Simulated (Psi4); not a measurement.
# B2PLYP/pcseg-3 (density fitting with def2-universal-jkfit, density fitting for correlation, sweep point 4) run of CSeO (carbonyl selenide)

Aim: the vertical ionisation energy of CSeO (carbonyl selenide) at B2PLYP/pcseg-3 (density fitting with def2-universal-jkfit, density fitting for correlation, sweep point 4), from 2 runs. 

The calculation is run with Psi4 1.11.

2 further runs of the same task are left out: 2 that didn't finish.

**1. Starting point**

CSeO has 3 atoms, charge 0, and is taken as a singlet. As SMILES, `O=C=[Se]`. The shape is that of a PBE0-D4/def2-TZVP optimisation.

Bond lengths: O1–C2 1.149 Å, C2–Se3 1.707 Å. Angles: O1–C2–Se3 180.0°.

**2. A single-point energy at B2PLYP/pcseg-3 (density fitting with def2-universal-jkfit, density fitting for correlation, sweep point 4)**

Contents of calc.in:

```
memory 1600 MB

molecule mol {
  0 1
  O     -1.54949983     1.88012632    -0.65482790
  C     -0.21565555     0.26168927    -0.09114149
  Se     1.76517428    -2.14179669     0.74596939
  units bohr
  symmetry c1
}

set globals {
  puream               true
  scf_type             df
  dft_radial_points    99
  dft_spherical_points 590
  num_frozen_docc      11
  df_basis_scf         def2-universal-jkfit
}

e, wfn = energy('b2plyp/pcseg-3', return_wfn=True)
```

On the command line:

```console
$ psi4 -i calc.in -o calc.out -n 1
```

calc.out:

```text
Psi4 1.11 release

   => Loading Basis Set <=

    Name: PCSEG-3
    Role: ORBITAL
    Keyword: BASIS

         ---------------------------------------------------------
                                   SCF
                              RKS Reference
                        1 Threads,   1525 MiB Core
         ---------------------------------------------------------

  ==> Geometry <==

    Molecular point group: c1
    Full point group: C_inf_v

    Geometry (in Bohr), charge = 0, multiplicity = 1:

       Center              X                  Y                   Z               Mass
    ------------   -----------------  -----------------  -----------------  -----------------
         O            0.000009750669     0.000001595728     4.238212399438    15.994914619570
         C            0.000009750669     0.000001595728     2.066526092228    12.000000000000
         SE          -0.000003415678    -0.000000558987    -1.158560914438    79.916521800000

  Running in c1 symmetry.

  Rotational constants: A = ************  B =      0.13503  C =      0.13503 [cm^-1]
  Rotational constants: A = ************  B =   4048.11015  C =   4048.11015 [MHz]
  Nuclear repulsion =  135.757233535080303

  Charge       = 0
  Multiplicity = 1
  Electrons    = 48
  Nalpha       = 24
  Nbeta        = 24

  ==> Algorithm <==

  SCF Algorithm Type is DF.
  DIIS enabled.
  MOM disabled.
  Fractional occupation disabled.
  Guess Type is SAD.
  Energy threshold   = 1.00e-06
  Density threshold  = 1.00e-06
  Integral threshold = 1.00e-12

  ==> Primary Basis <==

  Basis Set: PCSEG-3
    Blend: PCSEG-3
    Number of shells: 52
    Number of basis functions: 188
    Number of Cartesian functions: 236
    Spherical Harmonics?: true
    Max angular momentum: 4

  ==> DFT Potential <==

   => LibXC <=

    Version 7.1.2

   => Composite Functional: B2PLYP <=

    B2PLYP Double Hybrid Exchange-Correlation Functional

    Deriv               =              1
    GGA                 =           TRUE
    Meta                =          FALSE

    Exchange Hybrid     =           TRUE
    MP2 Hybrid          =           TRUE

   => Exchange Functionals <=

    0.4700     XC_GGA_X_B88

   => Exact (HF) Exchange <=

    0.5300               HF

   => Correlation Functionals <=

    0.7300     XC_GGA_C_LYP

   => MP2 Correlation <=

    0.2700       MP2

   => LibXC Density Thresholds  <==

    XC_GGA_C_LYP:  1.00E-14
    XC_GGA_X_B88:  1.00E-15

   => Molecular Quadrature <=

    Radial Scheme          =       TREUTLER
    Pruning Scheme         =           NONE
    Nuclear Scheme         =       TREUTLER

    Blocking Scheme        =         OCTREE
    BS radius alpha        =              1
    Pruning alpha          =              1
    Radial Points          =             99
    Spherical Points       =            590
    Total Points           =         169070
    Total Blocks           =           1352
    Max Points             =            256
    Max Functions          =            183
    Weights Tolerance      =       1.00E-15

   => Loading Basis Set <=

    Name: DEF2-UNIVERSAL-JKFIT
    Role: JKFIT
    Keyword: DF_BASIS_SCF

  ==> Integral Setup <==

  DFHelper Memory: AOs need 0.118 GiB; user supplied 0.396 GiB.
  SCF_SUBTYPE=INCORE selected. In-core MEM_DF algorithm will be used.
  Using in-core AOs.

  ==> MemDFJK: Density-Fitted J/K Matrices <==

    J tasked:                   Yes
    K tasked:                   Yes
    wK tasked:                   No
    Memory [MiB]:               405
    Algorithm:                 Core
    Schwarz Cutoff:           1E-12
    Mask sparsity (%):       2.0824
    Fitting Condition:        1E-10

   => Auxiliary Basis Set <=

  Basis Set: DEF2-UNIVERSAL-JKFIT
    Blend: DEF2-UNIVERSAL-JKFIT
    Number of shells: 110
    Number of basis functions: 418
    Number of Cartesian functions: 553
    Spherical Harmonics?: true
    Max angular momentum: 5

  Cached 100.0% of DFT collocation blocks in 0.722 [GiB].

  Minimum eigenvalue in the overlap matrix is 5.7854127324E-05.
  Reciprocal condition number of the overlap matrix is 9.6566807675E-06.
    Using symmetric orthogonalization.

  ==> Pre-Iterations <==

  SCF Guess: Superposition of Atomic Densities via on-the-fly atomic UHF (no occupation information).

   -------------------------
    Irrep   Nso     Nmo
   -------------------------
     A        188     188
   -------------------------
    Total     188     188
   -------------------------

  ==> Iterations <==

                           Total Energy        Delta E     RMS |[F,P]|

   @DF-RKS iter SAD: -2511.31384116845175   -2.51131e+03   0.00000e+00
   @DF-RKS iter   1: -2513.62321398922904   -2.30937e+00   1.15227e-02 DIIS/ADIIS
   @DF-RKS iter   2: -2513.65245690201164   -2.92429e-02   1.11382e-02 DIIS/ADIIS
   @DF-RKS iter   3: -2514.30300388471323   -6.50547e-01   1.20777e-03 DIIS/ADIIS
   @DF-RKS iter   4: -2514.32422800528093   -2.12241e-02   5.59830e-04 DIIS/ADIIS
   @DF-RKS iter   5: -2514.33009378500628   -5.86578e-03   1.16283e-04 DIIS/ADIIS
   @DF-RKS iter   6: -2514.33026330717030   -1.69522e-04   3.49161e-05 DIIS
   @DF-RKS iter   7: -2514.33028202567721   -1.87185e-05   5.23134e-06 DIIS
   @DF-RKS iter   8: -2514.33028292784729   -9.02170e-07   1.88229e-06 DIIS
   @DF-RKS iter   9: -2514.33028301116155   -8.33143e-08   1.66154e-07 DIIS
  Energy and wave function converged.

  ==> Post-Iterations <==

   Electrons on quadrature grid:
      Ntotal   =   48.0000000463 ; deviation = 4.628e-08

    Orbital Energies [Eh]
    ---------------------

    Doubly Occupied:

       1A   -456.712623     2A    -59.089871     3A    -52.950646
       4A    -52.948654     5A    -52.948654     6A    -19.827219
       7A    -10.800305     8A     -8.279772     9A     -6.138556
      10A     -6.130617    11A     -6.130617    12A     -2.342532
      13A     -2.337818    14A     -2.337818    15A     -2.330283
      16A     -2.330283    17A     -1.306631    18A     -0.885574
      19A     -0.655658    20A     -0.559729    21A     -0.559729
      22A     -0.528184    23A     -0.329375    24A     -0.329375

    Virtual:

      25A      0.010432    26A      0.010432    27A      0.049602
      28A      0.086003    29A      0.098570    30A      0.098570
      31A      0.099727    32A      0.176153    33A      0.176153
      34A      0.181195    35A      0.251863    36A      0.251863
      37A      0.259259    38A      0.282687    39A      0.282687
      40A      0.401739    41A      0.401739    42A      0.435853
      43A      0.456105    44A      0.477391    45A      0.477391
      46A      0.514088    47A      0.514088    48A      0.539895
      49A      0.618908    50A      0.790342    51A      0.790342
      52A      0.794432    53A      0.862978    54A      0.862978
      55A      0.866842    56A      0.866842    57A      0.927128
      58A      0.994584    59A      0.994584    60A      0.994637
      61A      0.994637    62A      1.076564    63A      1.119361
      64A      1.119361    65A      1.180925    66A      1.180925
      67A      1.214809    68A      1.274499    69A      1.302192
      70A      1.302192    71A      1.433728    72A      1.433728
      73A      1.526722    74A      1.537811    75A      1.537811
      76A      1.540494    77A      1.540494    78A      1.660600
      79A      1.739871    80A      1.927642    81A      1.927642
      82A      1.994529    83A      1.994529    84A      2.013635
      85A      2.156224    86A      2.156224    87A      2.253588
      88A      2.253588    89A      2.369057    90A      2.530615
      91A      2.530615    92A      2.582418    93A      2.582418
      94A      2.594014    95A      2.594014    96A      2.630506
      97A      2.630506    98A      2.838074    99A      2.992357
     100A      3.051422   101A      3.051422   102A      3.066244
     103A      3.066244   104A      3.111682   105A      3.215784
     106A      3.215784   107A      3.219882   108A      3.219882
     109A      3.317572   110A      3.317572   111A      3.347866
     112A      3.374144   113A      3.374144   114A      3.469151
     115A      3.659533   116A      3.659533   117A      3.942200
     118A      4.049252   119A      4.049252   120A      4.222109
     121A      4.264086   122A      4.264086   123A      4.268000
     124A      4.268000   125A      4.358543   126A      4.358543
     127A      4.358978   128A      4.358978   129A      4.577566
     130A      4.577566   131A      4.605484   132A      4.741345
     133A      4.741345   134A      4.937661   135A      5.540344
     136A      5.540344   137A      5.790372   138A      6.031289
     139A      6.574920   140A      6.574920   141A      6.670812
     142A      6.670813   143A      6.784988   144A      6.784988
     145A      6.826159   146A      6.826159   147A      6.978361
     148A      6.978361   149A      7.028631   150A      7.028631
     151A      7.223026   152A      7.329277   153A      7.329277
     154A      7.742413   155A      7.742413   156A      7.846936
     157A      7.846936   158A      8.120275   159A      8.288521
     160A      8.288521   161A      8.297072   162A      8.297072
     163A      8.885499   164A      9.575764   165A      9.575764
     166A      9.582773   167A      9.615921   168A      9.615921
     169A      9.737262   170A      9.737262   171A     10.084023
     172A     10.084023   173A     10.749274   174A     10.749274
     175A     10.795895   176A     13.985222   177A     16.340593
     178A     16.340595   179A     17.107616   180A     17.107616
     181A     17.209143   182A     22.246469   183A     22.246471
     184A     22.615046   185A     22.615046   186A     22.803182
     187A     24.608729   188A     44.174478

    Final Occupation by Irrep:
              A
    DOCC [    24 ]
    NA   [    24 ]
    NB   [    24 ]

  @DF-RKS Final Energy: -2514.33028301116155

   => Energetics <=

    Nuclear Repulsion Energy =            135.7572335350803030
    One-Electron Energy =               -3768.5903862847890196
    Two-Electron Energy =                1166.6384485859382494
    DFT Exchange-Correlation Energy =     -48.1355788473906898
    Empirical Dispersion Energy =           0.0000000000000000
    VV10 Nonlocal Energy =                  0.0000000000000000
    Total Energy =                      -2514.3302830111611001

Computation Completed

Properties will be evaluated at   0.000000,   0.000000,   0.000000 [a0]

Properties computed using the SCF density matrix

 Multipole Moments:

 ------------------------------------------------------------------------------------
     Multipole            Electronic (a.u.)      Nuclear  (a.u.)        Total (a.u.)
 ------------------------------------------------------------------------------------

 L = 1.  Multiply by 2.5417464519 to convert [e a0] to [Debye]
 Dipole X            :         -0.0000205            0.0000204           -0.0000001
 Dipole Y            :         -0.0000034            0.0000033           -0.0000000
 Dipole Z            :         -7.2016885            6.9137847           -0.2879038
 Magnitude           :                                                    0.2879038

 ------------------------------------------------------------------------------------

	total time  =         12 seconds =       0.20 minutes

   => Loading Basis Set <=

    Name: (PCSEG-3 AUX)
    Role: RIFIT
    Keyword: DF_BASIS_MP2

	 --------------------------------------------------------
	                          DF-MP2
	      2nd-Order Density-Fitted Moller-Plesset Theory
	              RMP2 Wavefunction,   1 Threads

	 --------------------------------------------------------

   => Auxiliary Basis Set <=

  Basis Set: (PCSEG-3 AUX)
    Blend: DEF2-QZVPP-RI
    Number of shells: 124
    Number of basis functions: 580
    Number of Cartesian functions: 825
    Spherical Harmonics?: true
    Max angular momentum: 6

	 --------------------------------------------------------
	                 NBF =   188, NAUX =   580
	 --------------------------------------------------------
	   CLASS    FOCC     OCC    AOCC    AVIR     VIR    FVIR
	   PAIRS      11      24      13     164     164       0
	 --------------------------------------------------------

	-----------------------------------------------------------
	 ==================> DF-MP2 Energies <====================
	-----------------------------------------------------------
	 Reference Energy          =   -2514.3302830111615549 [Eh]
	 Singles Energy            =      -0.0000000000000000 [Eh]
	 Same-Spin Energy          =      -0.2641727409224382 [Eh]
	 Opposite-Spin Energy      =      -0.6349415250844678 [Eh]
	 Correlation Energy        =      -0.8991142660069060 [Eh]
	 Total Energy              =   -2515.2293972771685731 [Eh]
	-----------------------------------------------------------
	 ================> DF-SCS-MP2 Energies <==================
	-----------------------------------------------------------
	 SCS Same-Spin Scale       =       0.3333333333333333 [-]
	 SCS Opposite-Spin Scale   =       1.2000000000000000 [-]
	 SCS Same-Spin Energy      =      -0.0880575803074794 [Eh]
	 SCS Opposite-Spin Energy  =      -0.7619298301013613 [Eh]
	 SCS Correlation Energy    =      -0.8499874104088407 [Eh]
	 SCS Total Energy          =   -2515.1802704215701851 [Eh]
	-----------------------------------------------------------

    B2PLYP Energy Summary
    ---------------------
    DFT Reference Energy                  = -2514.3302830111615549
    Scaled MP2 Correlation                =    -0.2427608518218646
    @Final double-hybrid DFT total energy = -2514.5730438629834680

	total time  =          1 seconds =       0.02 minutes

    Psi4 run time: 0:00:14.08
```

It took 16 s on 1 thread of Intel Xeon at 2.70GHz, shared host; peak memory 1.1 GiB.

[end of part 1 of 2]
